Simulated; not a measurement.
# LiAuF6: ab initio molecular dynamics

Program: an electronic-structure code. Level of theory: DFT PBE, scalar-relativistic, plane waves, PAW. These are calculated values, not measurements.

## 1. The starting structure

Symmetry: R-3, No. 148, trigonal system. The conventional cell has a = 4.938 Å, b = 4.938 Å, c = 13.559 Å, α = 90.00°, β = 90.00°, γ = 120.00°. Around Li (site symmetry -3) lie 6 F at 2.00 Å. Au (site symmetry -3) has 6 F at 1.92 Å as nearest neighbours. F (site symmetry 1) is surrounded by 1 Au at 1.92 Å and 1 Li at 2.00 Å.

Structure file:

```
Li Au F
1.0
     2.46899    1.42547    4.51964
    -2.46899    1.42547    4.51964
     0.00000   -2.85094    4.51964
Li Au F
1 1 6
Direct
  0.50000 0.50000 0.50000
  0.00000 0.00000 0.00000
  0.75849 0.39051 0.09765
  0.09765 0.75849 0.39051
  0.39051 0.09765 0.75849
  0.24151 0.60949 0.90235
  0.90235 0.24151 0.60949
  0.60949 0.90235 0.24151
```

The structure comes from the Materials Project (structure only). Such an entry need not be the stable form.

## 2. A first look on a coarse mesh

File input.yaml:

```yaml
crystal:
  lattice:
    - [2.4689904051, 1.425472275, 4.5196389735]
    - [-2.4689904051, 1.425472275, 4.5196389735]
    - [0.0, -2.85094455, 4.5196389735]
  atoms:
    - { symbol: Li, position: [0.5, 0.5, 0.5] }
    - { symbol: Au, position: [0.0, 0.0, 0.0] }
    - { symbol: F, position: [0.75849136, 0.39050833, 0.09764537] }
    - { symbol: F, position: [0.09764537, 0.75849136, 0.39050833] }
    - { symbol: F, position: [0.39050833, 0.09764537, 0.75849136] }
    - { symbol: F, position: [0.24150864, 0.60949167, 0.90235463] }
    - { symbol: F, position: [0.90235463, 0.24150864, 0.60949167] }
    - { symbol: F, position: [0.60949167, 0.90235463, 0.24150864] }
basis:
  ecutwfc: 420
kpoints:
  mp_grid: { grid: [6, 6, 6] }
hamiltonian:
  xc: pbe
scf:
  occupations: { method: gaussian, width: 0.1 }
output:
  forces: true
  stress: true
  eigenvalues: true
```

Started as:

```sh
$ dft run input.yaml --threads 4 --pin off --max-ram 5120MiB --backend cpu --events-out ev --progress --plain --runs-dir out
```

What time and memory should one allow on 4 threads of Arm Neoverse V1, shared host?

About 2.2 s, with a peak of 0.46 GiB.
